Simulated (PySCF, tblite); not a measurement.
**C₄H₁₁AsBN: geometry, infrared bands and NMR shifts**

What infrared bands and NMR shifts should C₄H₁₁AsBN (`C/N=C\[C@@H]1[BH2-][AsH2+]C1`) show?

Programs: tblite 0.8.0 and PySCF 2.14.0, with density-fitted response routines of our own. Each step states its level of theory. These are calculated values for one molecule in the gas phase, unless marked as measured. Atoms are numbered from 0 throughout.

### Step 1. Starting geometry

18 atoms, charge 0, multiplicity 1; geometry from: force field or distance geometry start.

Bonds of the start (Å): C0–N1 1.44, N1–C2 1.28, C2–C3 1.53, C3–B4 1.61, B4–As5 2.06, As5–C6 1.99, C6–C3 1.53, C0–H7 1.11, C0–H8 1.11, C0–H9 1.11, C2–H10 1.09, C3–H11 1.10, B4–H12 1.19, B4–H13 1.19, As5–H14 1.56, As5–H15 1.57, C6–H16 1.11, C6–H17 1.10.

### Step 2. Relaxing the molecule with GFN2-xTB

Job settings and geometry (Å):

```
{"job": {"kind": "relax", "xc": "GFN2-xTB", "basis": "xTB"}, "charge": 0, "multiplicity": 1}
C      2.484600     1.145300     0.427600
N      2.221800    -0.199500    -0.028300
C      1.098500    -0.640300    -0.450300
C     -0.149100     0.241400    -0.558100
B     -0.894700     0.397400     0.857800
As    -2.647400    -0.482100     0.220400
C     -1.319100    -0.450000    -1.259400
H      3.541700     1.238600     0.749900
H      1.834700     1.391800     1.297700
H      2.294300     1.865900    -0.394700
H      1.031400    -1.673400    -0.777600
H      0.065400     1.211800    -1.022200
H     -0.371100    -0.205900     1.743500
H     -1.027800     1.549200     1.129400
H     -2.198100    -1.541000     1.275900
H     -3.171600     0.973600     0.469100
H     -1.100400    -1.484800    -1.592800
H     -1.701900     0.156000    -2.099500
```

Command:

```sh
> OMP_NUM_THREADS=1 python probes_run.py task.json out
```

This one command runs all jobs of the session in turn.

The log of the run:

```text
step      E/eV     max force
  0    -559.50758    3.605
  1    -559.90822    3.074
  2    -560.54946    3.299
  3    -560.92500    2.504
  4    -561.11311    1.138
  5    -561.26001    0.953
  6    -561.35822    0.910
  7    -561.41898    0.738
  8    -561.44767    0.472
  9    -561.46549    0.300
 10    -561.47669    0.313
 11    -561.48749    0.303
 12    -561.49497    0.218
 13    -561.50256    0.252
 14    -561.51062    0.262
 15    -561.51933    0.253
 16    -561.52748    0.226
 17    -561.53402    0.180
 18    -561.53892    0.241
 19    -561.54321    0.235
 20    -561.54719    0.140
 21    -561.55022    0.112
 22    -561.55230    0.111
 23    -561.55407    0.146
 24    -561.55567    0.119
 25    -561.55680    0.086
 26    -561.55751    0.051
 27    -561.55805    0.063
 28    -561.55863    0.063
 29    -561.55924    0.064
 30    -561.55984    0.058
 31    -561.56051    0.064
 32    -561.56154    0.104
 33    -561.56324    0.135
 34    -561.56538    0.145
 35    -561.56726    0.110
 36    -561.56867    0.093
 37    -561.56979    0.090
 38    -561.57157    0.153
 39    -561.57381    0.164
 40    -561.57578    0.116
 41    -561.57701    0.066
 42    -561.57785    0.078
 43    -561.57876    0.117
 44    -561.57993    0.113
 45    -561.58087    0.105
 46    -561.58185    0.108
 47    -561.58262    0.076
 48    -561.58406    0.085
 49    -561.58464    0.066
 50    -561.58550    0.063
 51    -561.58599    0.069
 52    -561.58672    0.072
 53    -561.58760    0.071
 54    -561.58879    0.076
 55    -561.59002    0.081
 56    -561.59125    0.080
 57    -561.59254    0.088
 58    -561.59400    0.083
 59    -561.59547    0.073
 60    -561.59662    0.061
 61    -561.59634    0.167
 62    -561.59762    0.061
 63    -561.59797    0.043
 64    -561.59867    0.030
 65    -561.59912    0.038
 66    -561.59941    0.037
 67    -561.59965    0.034
 68    -561.59996    0.035
 69    -561.60035    0.040
 70    -561.60073    0.052
 71    -561.60111    0.059
 72    -561.60160    0.058
 73    -561.60242    0.071
 74    -561.60375    0.098
 75    -561.60544    0.096
 76    -561.60709    0.098
 77    -561.60866    0.109
 78    -561.61027    0.108
 79    -561.61203    0.108
 80    -561.61397    0.125
 81    -561.61602    0.101
 82    -561.61819    0.086
 83    -561.61932    0.089
 84    -561.62193    0.139
 85    -561.62398    0.162
 86    -561.62615    0.157
 87    -561.62825    0.131
 88    -561.63084    0.121
 89    -561.63308    0.129
 90    -561.63554    0.133
 91    -561.63829    0.099
 92    -561.64009    0.100
 93    -561.64105    0.082
 94    -561.64202    0.079
 95    -561.64357    0.080
 96    -561.64584    0.092
 97    -561.64842    0.112
 98    -561.65100    0.109
 99    -561.65325    0.152
100    -561.65557    0.134
101    -561.65793    0.097
102    -561.65962    0.076
103    -561.66040    0.061
104    -561.66088    0.049
105    -561.66136    0.047
106    -561.66234    0.071
107    -561.66326    0.089
108    -561.66460    0.107
109    -561.66625    0.116
110    -561.66867    0.136
111    -561.67230    0.130
112    -561.67656    0.173
113    -561.68122    0.345
114    -561.68368    0.341
115    -561.68907    0.537
116    -561.69368    0.142
117    -561.69833    0.309
118    -561.70236    0.258
119    -561.70861    0.277
120    -561.72287    0.320
121    -561.73879    0.451
122    -561.74476    0.459
123    -561.76517    0.271
124    -561.77546    0.233
125    -561.78710    0.273
126    -561.79727    0.256
127    -561.80834    0.200
128    -561.81396    0.193
129    -561.81923    0.178
130    -561.82522    0.182
131    -561.83119    0.189
132    -561.84009    0.272
133    -561.84506    0.323
134    -561.85258    0.235
135    -561.85864    0.174
136    -561.86362    0.195
137    -561.86868    0.185
138    -561.87204    0.155
139    -561.87455    0.123
140    -561.87604    0.079
141    -561.87722    0.099
142    -561.87871    0.101
143    -561.88023    0.096
144    -561.88168    0.105
145    -561.88352    0.109
146    -561.88595    0.099
147    -561.88807    0.089
148    -561.88983    0.090
149    -561.89141    0.099
150    -561.89268    0.110
151    -561.89404    0.098
152    -561.89522    0.081
153    -561.89630    0.054
154    -561.89687    0.063
155    -561.89739    0.057
156    -561.89784    0.044
157    -561.89825    0.047
158    -561.89860    0.045
159    -561.89903    0.039
160    -561.89949    0.053
161    -561.89995    0.049
162    -561.90050    0.056
163    -561.90109    0.051
164    -561.90177    0.044
165    -561.90217    0.037
166    -561.90244    0.028
167    -561.90258    0.024
168    -561.90270    0.025
169    -561.90283    0.027
170    -561.90297    0.028
171    -561.90313    0.028
172    -561.90330    0.032
173    -561.90349    0.033
174    -561.90370    0.037
175    -561.90394    0.036
176    -561.90417    0.041
177    -561.90437    0.036
178    -561.90456    0.027
179    -561.90474    0.031
180    -561.90492    0.033
181    -561.90507    0.027
182    -561.90518    0.019
183    -561.90526    0.017
184    -561.90533    0.016
185    -561.90537    0.014
186    -561.90541    0.011
187    -561.90543    0.010
```

Hardware: 1 thread of Arm Neoverse N1, shared host.

The steps of the relaxation: (not every step is listed)

```
step  energy from step 0 (eV)  largest force (eV/Å)
   0                   0.0000                3.6046
   1                  -0.4006                3.0739
   2                  -1.0419                3.2989
   3                  -1.4174                2.5045
   4                  -1.6055                1.1377
   5                  -1.7524                0.9532
   6                  -1.8506                0.9099
   7                  -1.9114                0.7382
   8                  -1.9401                0.4718
  25                  -2.0492                0.0862
  42                  -2.0703                0.0785
  59                  -2.0879                0.0733
  76                  -2.0995                0.0981
  93                  -2.1335                0.0815
 110                  -2.1611                0.1358
 127                  -2.3008                0.2000
 144                  -2.3741                0.1049
 161                  -2.3924                0.0492
 178                  -2.3970                0.0274
 182                  -2.3976                0.0188
 183                  -2.3977                0.0169
 184                  -2.3978                0.0162
 185                  -2.3978                0.0144
 186                  -2.3978                0.0110
 187                  -2.3979                0.0097
```

Close pairs (by a distance rule), those that changed most:

```
   bond  before (Å)  after (Å)  change (Å)
 B4–As5       2.062      3.576      +1.514
As5–H14       1.561      1.498      -0.063
As5–H15       1.567      1.506      -0.061
  C0–N1       1.444      1.406      -0.038
  N1–C2       1.278      1.252      -0.026
  C3–B4       1.608      1.588      -0.020
  C0–H9       1.110      1.091      -0.019
  C0–H7       1.109      1.092      -0.017
```

The end geometry stands in the next job.

### Step 3. Harmonic vibrations with GFN2-xTB

Job settings and geometry (Å):

```
{"job": {"kind": "ir", "xc": "GFN2-xTB", "basis": "xTB"}, "charge": 0, "multiplicity": 1}
C      2.401503     0.598470     0.471964
N      2.051641     0.425699    -0.879268
C      0.858776     0.404079    -1.259976
C     -0.399528     0.459356    -0.414023
B     -0.159478     0.973073     1.069228
As    -2.899001    -1.089352     0.055960
C     -1.004085    -0.951707    -0.507243
H      2.943148    -0.281578     0.824155
H      1.495632     0.753488     1.120608
H      3.048880     1.470778     0.572274
H      0.704501     0.264499    -2.325898
H     -1.067883     1.147927    -0.948784
H     -0.346166     0.245312     1.974943
H     -0.133335     2.131554     1.263781
H     -2.771802    -0.147293     1.214176
H     -3.353578     0.063233    -0.799718
H     -0.415714    -1.649651     0.096689
H     -0.962273    -1.323726    -1.540525
```

The log of the run:

```text
mode    cm-1     km/mol
  1      34.8      1.27
  2      87.5      0.65
  3     132.8      0.25
  4     176.5      2.77
  5     205.7      5.02
  6     242.2      5.02
  7     265.9     19.41
  8     341.6      2.15
  9     431.3      2.85
 10     465.8     17.03
 11     602.0     52.61
 12     623.2      1.06
 13     634.9      0.71
 14     701.3     18.44
 15     757.9     19.39
 16     801.7     22.40
 17     833.1     14.86
 18     852.7    145.70
 19     870.4     20.66
 20     906.3     79.84
 21     999.3      4.73
 22    1016.9    144.07
 23    1050.6     75.08
 24    1077.5     49.59
 25    1100.5      0.51
 26    1111.6     39.57
 27    1126.4     20.69
 28    1176.4     50.21
 29    1189.2     53.86
 30    1238.2     55.90
 31    1280.6     13.60
 32    1331.5     26.91
 33    1394.7      1.22
 34    1412.9      7.35
 35    1445.8      5.59
 36    1459.1      0.68
 37    1762.7    146.13
 38    1905.3    738.62
 39    1958.9    584.66
 40    2555.4    259.54
 41    2605.4    137.76
 42    2618.2     87.02
 43    2870.6     60.32
 44    2886.3     43.34
 45    2930.7     48.02
 46    2977.3     19.03
 47    2994.3     15.62
 48    3003.1     54.20
```

Which atoms move in the most intense modes:

```
cm⁻¹  km/mol                                 atoms
 853   145.7  H12 23 %, H13 21 %, B4 11 %, C6 10 %
1017   144.1                    H15 48 %, H14 48 %
1763   146.1                      C2 50 %, N1 47 %
1905   738.6                              H15 98 %
1959   584.7                              H14 98 %
2555   259.5           H12 47 %, H8 34 %, H13 13 %
2605   137.8           H12 45 %, H8 27 %, H13 19 %
2618    87.0                     H13 60 %, H8 32 %
```

The optimised geometry no longer has the bonds of the starting formula, so what follows describes that rearranged structure.

### Step 4. Shielding tensors: PBE0/pcSseg-1

Settings changed since step 3:

```diff
@@ -1,2 +1,2 @@
-{"job": {"kind": "ir", "xc": "GFN2-xTB", "basis": "xTB"}, "charge": 0, "multiplicity": 1}
+{"job": {"kind": "nmr", "xc": "PBE0", "basis": "pcSseg-1"}, "charge": 0, "multiplicity": 1}
 C      2.401503     0.598470     0.471964
```

Method: GIAO PBE0/pcSseg-1 NMR shielding, non-relativistic, gas phase.

The log of the run:

```text
coarse grid: 65544 points
cycle   1  E = -2473.5745127093  dE = -1.688e-01  |g| = 7.440e-01  |ddm| = 3.786e+00
cycle   2  E = -2473.5662684184  dE =  8.244e-03  |g| = 6.260e-01  |ddm| = 8.243e-01
cycle   3  E = -2473.6125605263  dE = -4.629e-02  |g| = 1.886e-01  |ddm| = 5.566e-01
cycle   4  E = -2473.6193675681  dE = -6.807e-03  |g| = 6.870e-02  |ddm| = 1.771e-01
cycle   5  E = -2473.6202391518  dE = -8.716e-04  |g| = 1.752e-02  |ddm| = 6.795e-02
cycle   6  E = -2473.6203190589  dE = -7.991e-05  |g| = 3.663e-03  |ddm| = 1.986e-02
cycle   7  E = -2473.6203219449  dE = -2.886e-06  |g| = 8.639e-04  |ddm| = 4.231e-03
final grid: 139200 points
cycle   8  E = -2473.6203521179  dE = -6.144e-08  |g| = 1.046e-03  |ddm| = 3.494e-03
cycle   9  E = -2473.6203519635  dE =  1.544e-07  |g| = 1.338e-03  |ddm| = 2.380e-03
cycle  10  E = -2473.6203523904  dE = -4.269e-07  |g| = 1.071e-04  |ddm| = 1.270e-03
cycle  11  E = -2473.6203523930  dE = -2.655e-09  |g| = 3.613e-05  |ddm| = 1.188e-04
cycle  12  E = -2473.6203523933  dE = -2.296e-10  |g| = 1.051e-05  |ddm| = 3.622e-05
converged SCF energy = -2473.6203523933

GIAO shielding tensors (ppm)
atom      isotropic    diamagn.    paramagn.     s11        s22        s33       span
  0 C      118.628     251.900    -133.272     67.778    123.476    164.629     96.851
  1 N      -71.647     329.804    -401.451   -367.517    -97.426    250.001    617.518
  2 C       16.726     253.894    -237.168    -68.627     41.834     76.971    145.598
  3 C      136.174     253.636    -117.462    106.245    138.347    163.929     57.684
  4 B       49.679     192.811    -143.132     -5.009     23.115    130.932    135.941
  5 As    1595.944    2874.236   -1278.291   1422.281   1445.611   1919.941    497.661
  6 C      161.540     248.797     -87.257    147.418    160.116    177.087     29.670
  7 H       27.263      30.011      -2.748     24.158     25.777     31.853      7.695
  8 H       34.326      33.750       0.576     32.766     34.671     35.540      2.774
  9 H       27.035      28.721      -1.686     23.470     25.981     31.654      8.184
 10 H       24.416      31.006      -6.591     21.114     24.246     27.887      6.773
 11 H       29.148      33.961      -4.812     24.642     29.452     33.351      8.709
 12 H       25.524      31.145      -5.621     18.646     26.922     31.004     12.357
 13 H       25.812      30.709      -4.897     21.153     27.317     28.964      7.811
 14 H       28.743      29.241      -0.498     21.398     26.179     38.653     17.254
 15 H       28.674      29.442      -0.768     22.263     25.177     38.584     16.321
 16 H       30.590      31.756      -1.166     25.286     30.359     36.126     10.840
 17 H       30.172      31.420      -1.248     24.837     29.698     35.982     11.144
```

It took 65 s on 1 thread of Arm Neoverse N1, shared host; peak memory 0.82 GiB.

Shifts follow as δ = σ(reference) − σ, with reference shieldings (ppm) from runs at the same level and on the same kind of geometry: 1H TMS 31.72, 13C TMS 186.9, 15N NH3 267.7, 11B BF3·OEt2 100.1, 75As AsH3 1989. The references are single molecules in the gas phase, so shifts against H2O, NH3, PH3, H3PO4 or CFCl3 are not on the usual liquid scales and can be off by tens of ppm. Shifts against hydride references such as AlH4− lie on their own scale. Each atom is listed at this fixed geometry, with no averaging over motion; a spectrum would average atoms that exchange fast.

```
atoms  σ (ppm)  δ (ppm)
   C2     16.7    170.2
   C0    118.6     68.3
   C3    136.2     50.8
   C6    161.5     25.4
  H10    24.42     7.30
  H12    25.52     6.19
  H13    25.81     5.91
   H9    27.04     4.68
   H7    27.26     4.45
  H15    28.67     3.04
  H14    28.74     2.97
  H11    29.15     2.57
  H17    30.17     1.54
  H16    30.59     1.13
   H8    34.33    -2.61
   N1    -71.6    339.4
   B4     49.7     50.4
  As5     1596      393
```

The run also stored atomic charges by several schemes (e):

```
atoms  Mulliken    IAO  Hirshfeld  ESP fit
   C0     -0.07  -0.24      -0.03     0.02
   N1     -0.40  -0.26      -0.15    -0.50
   C2      0.12   0.05       0.06     0.14
   C3     -0.44  -0.28      -0.10     0.43
   B4      0.09  -0.08       0.07    -0.16
  As5      0.02   0.22       0.13    -0.23
   C6     -0.35  -0.41      -0.11    -0.11
```

Mayer bond orders: C0–N1 1.03, N1–C2 1.97, C2–C3 0.97, C3–B4 0.91, B4–As5 0.01, As5–C6 1.01, C6–C3 0.97.


### Step 5. Results

| quantity | value |
| --- | --- |
| strongest single infrared mode (GFN2-xTB) | 1905 cm⁻¹, 739 km/mol |
| zero-point energy (GFN2-xTB) | 86.4 kcal/mol |
| 13C shifts against TMS (PBE0/pcSseg-1) | 170.2, 68.3, 50.8, 25.4 ppm |
| 1H shifts against TMS (PBE0/pcSseg-1) | 7.30, 6.19, 5.91, 4.68, 4.45, 3.04, 2.97, 2.57, 1.54, 1.13, -2.61 ppm |
| 15N shifts against NH3 (PBE0/pcSseg-1) | 339.4 ppm |
| 11B shifts against BF3·OEt2 (PBE0/pcSseg-1) | 50.4 ppm |
| 75As shifts against AsH3 (PBE0/pcSseg-1) | 393 ppm |

The optimisation took 187 steps and gained 2.398 eV; among the close pairs (by a distance rule), B4–As5 changed most, from 2.062 to 3.576 Å. All 48 modes are real, so the xTB geometry is a minimum. The strongest single mode, at 1905 cm⁻¹, moves mainly H15. GFN2-xTB is a fitted tight-binding method: band positions and strengths are rough. Its intensities can rank the bands wrongly. The structure rearranged or came apart on optimisation; the results belong to the end geometry, not to the formula as drawn. Shifts at one fixed geometry are not the observed spectrum, which averages over the motion. At PBE0/pcSseg-1: Shielding is most anisotropic at N1 (span 618 ppm, paramagnetic term -401 ppm). Spin-orbit coupling is left out, which matters for shieldings and couplings at and beside the heavy atoms.
